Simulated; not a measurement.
**MgI: one candidate of a structure search**

Where does this trial cell of MgI go when cell and atoms are let free?

Program: an electronic-structure code. Level of theory: DFT PBE, scalar-relativistic, plane waves, PAW. These are calculated values, not measurements.

## (1) The system as given

Symmetry: Fd-3m, No. 227, cubic system. Conventional cell: a = 7.898 Å, b = 7.898 Å, c = 7.898 Å, α = 90.00°, β = 90.00°, γ = 90.00°. Mg (site symmetry -43m) has 4 Mg at 3.42 Å and 4 I at 3.42 Å as nearest neighbours. I (site symmetry -43m) has 4 Mg at 3.42 Å and 4 I at 3.42 Å as nearest neighbours.

As a file:

```
Mg I
1.0
     0.00000    3.94920    3.94920
     3.94920    0.00000    3.94920
     3.94920    3.94920    0.00000
Mg I
2 2
Direct
  0.75000 0.75000 0.75000
  0.50000 0.50000 0.50000
  0.00000 0.00000 0.00000
  0.25000 0.25000 0.25000
```

Recipe of the guess: random cell by space group and Wyckoff sites (Fd-3m, No. 227). Its size is a rough estimate.

## (2) The guess as it stands, on a coarse mesh

Contents of input.yaml:

```yaml
crystal:
  lattice:
    - [0.0, 3.94919917, 3.94919917]
    - [3.94919917, 0.0, 3.94919917]
    - [3.94919917, 3.94919917, 0.0]
  atoms:
    - { symbol: Mg, position: [0.75, 0.75, 0.75] }
    - { symbol: Mg, position: [0.5, 0.5, 0.5] }
    - { symbol: I, position: [0.0, 0.0, 0.0] }
    - { symbol: I, position: [0.25, 0.25, 0.25] }
basis:
  ecutwfc: 420
kpoints:
  mp_grid: { grid: [4, 4, 4] }
hamiltonian:
  xc: pbe
scf:
  occupations: { method: gaussian, width: 0.1 }
  lower_state_search: "off"
output:
  forces: true
  stress: true
  eigenvalues: true
```

Run with:

```console
> dft run input.yaml --threads 1 --pin off --max-ram 2048MiB --backend cpu --events-out ev --progress --plain --runs-dir out
```

Output, shortened:

```text
[...]
SCF converged after 7 iterations
Free energy (F): -18873.093107 eV
[...]
E sigma→0 (E₀):  -18873.086347 eV
Entropy (-TS):   -0.013520 eV (-3.380 meV/atom)
Fermi energy:    7.063996 eV
[...]
--- Forces (eV/Å), atoms counted from 1 ---
  atom   1  Mg     0.00000000     0.00000000     0.00000000
  atom   2  Mg     0.00000000    -0.00000000     0.00000000
  atom   3  I     -0.00000000     0.00000000     0.00000000
  atom   4  I     -0.00000000     0.00000000    -0.00000000
[...]
--- Stress (GPa, compression-positive) ---
        1.506305       0.000000      -0.000000
       -0.000000       1.506305       0.000000
       -0.000000      -0.000000       1.506305
  P = ⅓ Tr σ = 1.5063 GPa (15.063 kbar)
--- Band table (eV; the first three rows and the last of 8) ---
[...]
```

It took 1.6 s on 1 thread of Intel Xeon Platinum 8375C at 2.90GHz (Ice Lake), shared host; peak memory 0.48 GiB.

From the probe: pressure 1.5 GPa, largest force 0.00 eV/Å, gap on this mesh none (metal). A cheap, loose relaxation comes first.

## (3) A loose first relaxation

input.yaml: that of step 2 with these lines changed.

```diff
@@ -23 +23,6 @@
   eigenvalues: true
+relax:
+  adjacent_minimum: "off"
+  f_tol: 0.04
+  max_steps: 70
+  cell: { stress_tol: 0.4 }
```

Run with:

```console
> dft run input.yaml --threads 1 --pin off --max-ram 2048MiB --backend cpu --events-out ev --progress --plain --runs-dir out
```

Output:

```text
Warning: RAYON_NUM_THREADS=1 ignored (pool sized by the plan → 1); use --threads N
Engine: dft, x86_64-unknown-linux-gnu
Pseudopotentials: kind: paw
Pseudopotential: Mg, paw, valence charge 10, recommended cutoff 420 eV (normal), Mg.paw
Pseudopotential: I, paw, valence charge 17, recommended cutoff 420 eV (normal), I.paw
Functional definition: PBE
  parameter kappa = 0.804
  parameter beta = 0.06672455060314922
  exchange = pbe_x(kappa = kappa, mu = beta*pi^2/3)
  correlation = pbe_c(beta = beta)
Crystal: 4 atoms, lattice volume = 123.185 Å³
Basis set: ecut = 420 eV, 2421 PW (Γ), exchange–correlation on 80×80×80 points (8 copies of the dense FFT grid, shifted against one another)
Bands: 33, of which v1, the nominal top of the filled ones, is band 27 counted from 1 (26 counted from 0)
Symmetry: 48 space group operations
Space group: Fd-3m (ITA 227), of the structure as read, at distance tolerance 5.0e-5 Å
k-points: 8 of 64
Non-local potential: Mg, projectors of the file, l = 0: 3, l = 1: 2, l = 2: 1
Non-local potential: I, projectors of the file, l = 0: 2, l = 1: 2, l = 2: 2, l = 3: 2
PAW form: soft (Blöchl's): semilocal exchange-correlation on the pseudo side does not see the compensation charge
PAW one-centre angular grid: Mg, 110 points (default); XC on 64 Gauss nodes
PAW one-centre angular grid: I, 590 points (default); XC on 64 Gauss nodes
Initial density: superposition of atomic densities (neutral atoms: chi_scale 0, normalization atom), corrected by the library's trained network
Initial wavefunctions: pseudopotential atomic-orbital guess
Functional: x = pbe(κ = 0.804, μ = 0.2195149727645171), c = pbe(β = 0.06672455060314922)
SCF iter   1: F=—  HF=-18873.108669 eV  |F-HF|=—  |Δ(HF+E_count)|=         —  Δρ=3.50e-3  dr2=4.98e-2  ethr=1.77e-3  ⟨swp⟩=9.0  Hψ=1248  notcnv=0
preconditioner: auto → Resta (q_TF=auto, 2.378 Å⁻¹)  ε∞=4.0  [insulator: Δε(μ)=0.186 eV  Ē_g=8.226 eV  σ=0.100 eV  W_gap=0.67  n_scr=26 (ndim 8)  ℏωp=14.2 eV  f_vac=0.000  D(μ)=2.47/eV (n_scr^D=14)  ε∞_Penn≈4.0]
SCF iter   2: F=—  HF=-18873.097591 eV  |F-HF|=—  |Δ(HF+E_count)|=   1.11e-2  Δρ=2.02e-3  dr2=1.71e-2  ethr=9.23e-5  ⟨swp⟩=1.4  Hψ=334  notcnv=0
SCF iter   3: F=—  HF=-18873.093259 eV  |F-HF|=—  |Δ(HF+E_count)|=   4.33e-3  Δρ=4.03e-4  dr2=3.34e-4  ethr=3.16e-5  ⟨swp⟩=2.0  Hψ=332  notcnv=0
SCF iter   4: F=—  HF=-18873.093110 eV  |F-HF|=—  |Δ(HF+E_count)|=   1.49e-4  Δρ=1.06e-4  dr2=2.39e-5  ethr=6.19e-7  ⟨swp⟩=2.0  Hψ=454  notcnv=0
SCF iter   5: F=—  HF=-18873.093109 eV  |F-HF|=—  |Δ(HF+E_count)|=   5.05e-7  Δρ=4.98e-5  dr2=6.10e-6  ethr=4.42e-8  ⟨swp⟩=1.8  Hψ=260  notcnv=0
SCF iter   6: F=—  HF=-18873.093107 eV  |F-HF|=—  |Δ(HF+E_count)|=   2.15e-6  Δρ=1.39e-5  dr2=4.29e-7  ethr=1.13e-8  ⟨swp⟩=3.0  Hψ=477  notcnv=0
SCF iter   7: F=-18873.093107 eV  HF=-18873.093107 eV  |F-HF|=6.55e-10  |Δ(HF+E_count)|=   1.88e-7  Δρ=2.14e-6  dr2=5.35e-9  ethr=1.85e-10  ⟨swp⟩=11.0  Hψ=1167  notcnv=0
SCF 1 converged in 7 iterations: F = -18873.093107 eV  dr2 = 5.35e-9
relax step   1: F+E_penalty+E_count = -18873.09310703 eV  Δ(F+E_penalty+E_count) = +0.000e0 eV  max|allowed force component| = 6.072e-18 eV/Å  Δτ_max = 0.0000 Å  P = +1.506 GPa  Ω = 123.185 Å³  (7 SCF iters, dr2 threshold 1.00e-7 eV, accepted)
Crystal: 4 atoms, lattice volume = 128.115 Å³
Basis set: ecut = 420 eV, 2445 PW (Γ), exchange–correlation on 80×80×80 points (8 copies of the dense FFT grid, shifted against one another)
Initial density: handed on by an earlier stage of this run
Initial wavefunctions: those handed on with the density
iter 1 solved again at ethr=4.71e-5 eV; its pass at ethr=3.10e-3 eV (dr2=2.54e-2 eV) is discarded
SCF iter   1: F=—  HF=-18873.131248 eV  |F-HF|=—  |Δ(HF+E_count)|=         —  Δρ=2.25e-3  dr2=2.55e-2  ethr=4.71e-5  ⟨swp⟩=1.2  Hψ=1327  notcnv=0
preconditioner: auto → Resta (q_TF=auto, 2.362 Å⁻¹)  ε∞=3.9  [insulator: Δε(μ)=0.167 eV  Ē_g=8.230 eV  σ=0.100 eV  W_gap=0.68  n_scr=26 (ndim 8)  ℏωp=13.9 eV  f_vac=0.000  D(μ)=3.40/eV (n_scr^D=14)  ε∞_Penn≈3.9]
SCF iter   2: F=—  HF=-18873.125344 eV  |F-HF|=—  |Δ(HF+E_count)|=   5.90e-3  Δρ=1.20e-3  dr2=7.54e-3  ethr=4.71e-5  ⟨swp⟩=1.1  Hψ=265  notcnv=0
SCF iter   3: F=—  HF=-18873.123047 eV  |F-HF|=—  |Δ(HF+E_count)|=   2.30e-3  Δρ=2.02e-4  dr2=7.34e-5  ethr=1.40e-5  ⟨swp⟩=2.0  Hψ=314  notcnv=0
SCF iter   4: F=—  HF=-18873.123042 eV  |F-HF|=—  |Δ(HF+E_count)|=   5.39e-6  Δρ=7.32e-5  dr2=9.54e-6  ethr=1.36e-7  ⟨swp⟩=2.0  Hψ=357  notcnv=0
iter 5 did not close the SCF: its close was put off for the readings that it lacked (scf_convergence_deferred on its scf_iter line)
SCF iter   5: F=-18873.123040 eV  HF=-18873.123040 eV  |F-HF|=3.52e-8  |Δ(HF+E_count)|=   2.10e-6  Δρ=1.24e-5  dr2=2.18e-7  ethr=1.77e-8  ⟨swp⟩=2.0  Hψ=480  notcnv=0
SCF iter   6: F=-18873.123040 eV  HF=-18873.123040 eV  |F-HF|=3.27e-11  |Δ(HF+E_count)|=   5.62e-8  Δρ=2.89e-6  dr2=1.20e-8  ethr=4.04e-10  ⟨swp⟩=4.8  Hψ=1217  notcnv=0
SCF 2 converged in 6 iterations: F = -18873.123040 eV  dr2 = 1.20e-8
relax step   2: F+E_penalty+E_count = -18873.12303978 eV  Δ(F+E_penalty+E_count) = -2.993e-2 eV  max|allowed force component| = 6.317e-17 eV/Å  Δτ_max = 0.0000 Å  P = +0.501 GPa  Ω = 128.115 Å³  energy of the carried Pulay correction = -3.777e-4 eV  (6 SCF iters, dr2 threshold 4.00e-7 eV, accepted)
Crystal: 4 atoms, lattice volume = 130.719 Å³
Basis set: ecut = 420 eV, 2637 PW (Γ), exchange–correlation on 80×80×80 points (8 copies of the dense FFT grid, shifted against one another)
iter 1 solved again at ethr=1.28e-5 eV; its pass at ethr=3.10e-3 eV (dr2=6.89e-3 eV) is discarded
SCF iter   1: F=—  HF=-18873.129439 eV  |F-HF|=—  |Δ(HF+E_count)|=         —  Δρ=1.15e-3  dr2=6.90e-3  ethr=1.28e-5  ⟨swp⟩=1.4  Hψ=1345  notcnv=0
preconditioner: auto → Resta (q_TF=auto, 2.355 Å⁻¹)  ε∞=3.9  [insulator: Δε(μ)=0.163 eV  Ē_g=8.126 eV  σ=0.100 eV  W_gap=0.67  n_scr=26 (ndim 8)  ℏωp=13.8 eV  f_vac=0.000  D(μ)=3.58/eV (n_scr^D=26)  ε∞_Penn≈3.9]
SCF iter   2: F=—  HF=-18873.127871 eV  |F-HF|=—  |Δ(HF+E_count)|=   1.57e-3  Δρ=6.11e-4  dr2=2.01e-3  ethr=1.28e-5  ⟨swp⟩=1.0  Hψ=264  notcnv=0
SCF iter   3: F=—  HF=-18873.127269 eV  |F-HF|=—  |Δ(HF+E_count)|=   6.02e-4  Δρ=1.02e-4  dr2=1.95e-5  ethr=3.72e-6  ⟨swp⟩=2.0  Hψ=313  notcnv=0
SCF iter   4: F=—  HF=-18873.127282 eV  |F-HF|=—  |Δ(HF+E_count)|=   1.30e-5  Δρ=3.74e-5  dr2=2.59e-6  ethr=3.61e-8  ⟨swp⟩=2.0  Hψ=357  notcnv=0
iter 5 did not close the SCF: its close was put off for the readings that it lacked (scf_convergence_deferred on its scf_iter line)
SCF iter   5: F=-18873.127282 eV  HF=-18873.127282 eV  |F-HF|=6.90e-9  |Δ(HF+E_count)|=   5.60e-7  Δρ=6.31e-6  dr2=5.79e-8  ethr=4.80e-9  ⟨swp⟩=2.0  Hψ=479  notcnv=0
SCF iter   6: F=-18873.127282 eV  HF=-18873.127282 eV  |F-HF|=4.37e-11  |Δ(HF+E_count)|=   1.75e-8  Δρ=1.42e-6  dr2=3.48e-9  ethr=1.07e-10  ⟨swp⟩=4.8  Hψ=1130  notcnv=0
SCF 3 converged in 6 iterations: F = -18873.127282 eV  dr2 = 3.48e-9
relax step   3: F+E_penalty+E_count = -18873.12728164 eV  Δ(F+E_penalty+E_count) = -4.242e-3 eV  max|allowed force component| = 5.667e-17 eV/Å  Δτ_max = 0.0000 Å  P = +0.054 GPa  Ω = 130.719 Å³  energy of the carried Pulay correction = -5.713e-4 eV  (6 SCF iters, dr2 threshold 4.00e-7 eV, accepted)
Initial wavefunctions: pseudopotential atomic-orbital guess (no wavefunctions were taken with the density)
iter 1 solved again at ethr=1.95e-7 eV; its pass at ethr=3.10e-3 eV (dr2=1.05e-4 eV) is discarded
SCF iter   1: F=—  HF=-18873.121070 eV  |F-HF|=—  |Δ(HF+E_count)|=         —  Δρ=6.55e-4  dr2=1.35e-5  ethr=1.95e-7  ⟨swp⟩=3.2  Hψ=1902  notcnv=0
preconditioner: auto → Resta (q_TF=auto, 2.355 Å⁻¹)  ε∞=3.9  [insulator: Δε(μ)=0.164 eV  Ē_g=8.095 eV  σ=0.100 eV  W_gap=0.67  n_scr=26 (ndim 8)  ℏωp=13.8 eV  f_vac=0.000  D(μ)=3.40/eV (n_scr^D=14)  ε∞_Penn≈3.9]
SCF iter   2: F=—  HF=-18873.126144 eV  |F-HF|=—  |Δ(HF+E_count)|=   5.07e-3  Δρ=3.30e-4  dr2=3.08e-6  ethr=2.50e-8  ⟨swp⟩=2.0  Hψ=328  notcnv=0
SCF iter   3: F=—  HF=-18873.127778 eV  |F-HF|=—  |Δ(HF+E_count)|=   1.63e-3  Δρ=3.12e-5  dr2=4.56e-8  ethr=5.70e-9  ⟨swp⟩=2.0  Hψ=334  notcnv=0
SCF iter   4: F=—  HF=-18873.127792 eV  |F-HF|=—  |Δ(HF+E_count)|=   1.43e-5  Δρ=1.55e-6  dr2=2.99e-9  ethr=8.44e-11  ⟨swp⟩=2.2  Hψ=463  notcnv=0
iter 5 did not close the SCF: its close was put off for the readings that it lacked (scf_convergence_deferred on its scf_iter line)
SCF iter   5: F=-18873.127792 eV  HF=-18873.127792 eV  |F-HF|=6.66e-10  |Δ(HF+E_count)|=   6.02e-9  Δρ=5.98e-7  dr2=5.44e-10  ethr=5.54e-12  ⟨swp⟩=2.9  Hψ=441  notcnv=0
SCF iter   6: F=-18873.127792 eV  HF=-18873.127792 eV  |F-HF|=1.09e-11  |Δ(HF+E_count)|=  7.28e-10  Δρ=8.71e-8  dr2=7.85e-12  ethr=1.01e-12  ⟨swp⟩=3.1  Hψ=902  notcnv=0
SCF 4 converged in 6 iterations: F = -18873.127792 eV  dr2 = 7.85e-12
relax step   4: F+E_penalty+E_count = -18873.12779203 eV  Δ(F+E_penalty+E_count) = -5.104e-4 eV  max|allowed force component| = 6.476e-17 eV/Å  Δτ_max = 0.0000 Å  P = +0.052 GPa  Ω = 130.719 Å³  stress off target by 5.21e-2 GPa  SCF on the basis re-selected at this cell (its energy is not comparable with the rows above)  (6 SCF iters)
basis re-selected at this cell: Δ(F+E_penalty+E_count) = -5.104e-4 eV, ΔP = -0.002 GPa vs the last step (what re-selecting the basis moved, of the pressure what is left beyond the Pulay correction that the steps carried, after the strain that the cell walked since its last selection, with what the two solves' SCF thresholds leave and, on support functions, any second-order correction that the steps lacked; it is no measure of the basis error at this ecutwfc). This SCF's stress stands 5.21e-2 GPa from its target on what of the cell is left free (relax.cell.stress_tol is 4.00e-1 GPa) and its largest allowed force component is 6.48e-17 eV/Å (relax.f_tol is 4.00e-2 eV/Å): within both
SCF converged after 6 iterations
Free energy (F): -18873.127792 eV
Harris-Foulkes:  -18873.127792 eV  (|F-HF|=1.09e-11)
Internal energy: -18873.110822 eV  (E = F + TS)
E sigma→0 (E₀):  -18873.119307 eV
Entropy (-TS):   -0.016970 eV (-4.242 meV/atom)
Fermi energy:    6.321734 eV
--- Per-component energies (eV) ---
  E_band       = -1488.252647
  E_kinetic    = 525.494765
  E_local      = -7164.504195  (includes V_loc(G=0)·N_el)
  E_nonlocal   = 9.858991
  E_hartree    = 3179.962695
  E_xc         = -311.255231
  E_vxc        = -328.267525  (∫ρ·V_xc dr)
  E_paw        = -10217.670669  (= ΣΔE_a)
  E_vpaw       = -890.760159  (= ΣTr[D̂ρ^β])
  E_aug_tail   = -0.000014  (compensation charges beyond the density's cutoff)
  E_ewald      = -4894.997165
  E_smearing   = -0.016970  (= −TS)
  E_closure    = -0.000000  (closes the sum)
  Σ components = -18873.127792   (vs F -18873.127792, Δ=0.00e0)
--- Forces (eV/Å), atoms counted from 1 ---
  atom   1  Mg    -0.00000000    -0.00000000    -0.00000000
  atom   2  Mg     0.00000000     0.00000000     0.00000000
  atom   3  I     -0.00000000     0.00000000    -0.00000000
  atom   4  I     -0.00000000     0.00000000    -0.00000000
  max |Σ_I F_I| component: 1.39e-17 eV/Å
--- Stress (GPa, compression-positive) ---
        0.052065      -0.000000      -0.000000
       -0.000000       0.052065       0.000000
       -0.000000       0.000000       0.052065
  P = ⅓ Tr σ = 0.0521 GPa (0.521 kbar)
--- Band table (eV; the first three rows and the last of 8) ---
  k-point 0: bands = ["-70.5820", "-70.5816", "-39.0330", "-39.0330", "-39.0330", "-39.0327", "-39.0327", "-39.0298", "-39.0298", "-39.0274", "-39.0274", "-39.0274", "-37.3419", "-37.3419", "-37.3419", "-37.3390", "-37.3390", "-37.3390", "-7.3810", "-5.6912", "2.6758", "2.6758", "2.6758", "3.6599", "3.7782", "3.7782", "3.7782", "8.1881", "8.1881", "8.1881", "8.9342", "9.8676", "9.8676"]
  k-point 1: bands = ["-70.5820", "-70.5816", "-39.0333", "-39.0333", "-39.0326", "-39.0323", "-39.0323", "-39.0301", "-39.0301", "-39.0277", "-39.0272", "-39.0272", "-37.3420", "-37.3420", "-37.3417", "-37.3391", "-37.3389", "-37.3389", "-7.2203", "-5.8983", "1.8083", "2.4074", "2.4074", "3.6954", "4.1072", "4.1072", "5.3726", "7.1779", "7.8811", "7.8811", "10.2610", "11.3833", "11.4246"]
  k-point 2: bands = ["-70.5819", "-70.5817", "-39.0334", "-39.0334", "-39.0322", "-39.0320", "-39.0320", "-39.0304", "-39.0304", "-39.0281", "-39.0270", "-39.0270", "-37.3421", "-37.3421", "-37.3416", "-37.3393", "-37.3388", "-37.3388", "-6.9879", "-6.1751", "1.2430", "2.2284", "2.2284", "4.2926", "4.2926", "4.7113", "5.7113", "6.3645", "8.1114", "8.1114", "10.5484", "10.5844", "10.5844"]
  k-point 7: bands = ["-70.5818", "-70.5818", "-39.0337", "-39.0337", "-39.0314", "-39.0314", "-39.0312", "-39.0312", "-39.0300", "-39.0300", "-39.0266", "-39.0266", "-37.3423", "-37.3423", "-37.3404", "-37.3404", "-37.3386", "-37.3386", "-6.5933", "-6.5933", "1.3463", "1.3463", "3.2310", "3.2310", "4.6078", "4.6078", "6.4177", "6.4177", "8.7029", "8.7029", "10.9315", "10.9315", "11.6815"]
--- Relaxed structure (3 steps of the walk, 3 accepted, 1 SCFs on fresh bases) ---
  F+E_penalty+E_count = -18873.12779203 eV   max|allowed force component| = 6.476e-17 eV/Å   (the final SCF, on the basis selected at the relaxed cell)
  cell:  # Å, volume = 130.7191 Å³
    - [-7.026040342234934e-34, 4.028125697041037, 4.028125697041037]
    - [4.028125697041037, -6.679714274374063e-34, 4.028125697041037]
    - [4.028125697041037, 4.028125697041037, -9.195554215616257e-35]
  atoms:
    - { symbol: Mg, position: [0.75, 0.75, 0.75] }
    - { symbol: Mg, position: [0.49999999999999994, 0.49999999999999994, 0.49999999999999994] }
    - { symbol: I, position: [-2.0732583069309985e-35, 9.255050481935469e-35, -2.1685075400212443e-35] }
    - { symbol: I, position: [0.24999999999999997, 0.24999999999999997, 0.24999999999999997] }
```

Wall time 6.8 s (1 thread of Intel Xeon Platinum 8375C at 2.90GHz (Ice Lake), shared host); peak memory 0.51 GiB.

Relaxation path:

| step | E - E(step 1) (eV/cell) | largest force component (eV/Å) | pressure (GPa) | volume (Å³) |
| --- | --- | --- | --- | --- |
| 1 | 0.0000 | 0.0000 | 1.51 | 123.18 |
| 2 | -0.0299 | 0.0000 | 0.50 | 128.11 |
| 3 | -0.0342 | 0.0000 | 0.05 | 130.72 |
| 4 | -0.0347 | 0.0000 | 0.05 | 130.72 |

Step 1 is the start. Step 4 repeats the geometry before it on a plane-wave basis chosen anew for that cell, so its energy need not be comparable with the rows above.

Lengths and angles in the start's conventional setting:

|  | before | after | change |
| --- | --- | --- | --- |
| a (Å) | 7.898 | 8.056 | +2.0 % |
| b (Å) | 7.898 | 8.056 | +2.0 % |
| c (Å) | 7.898 | 8.056 | +2.0 % |
| volume (Å³/atom) | 30.80 | 32.68 | +6.1 % |
| shortest distance (Å) | 3.420 | 3.488 | +2.0 % |
| space group (0.01 Å) | Fd-3m | Fd-3m | same |

The run keeps the 48 symmetry operations of the start, so it could not have lowered the symmetry.

(Part 1 of 2 ends here.)
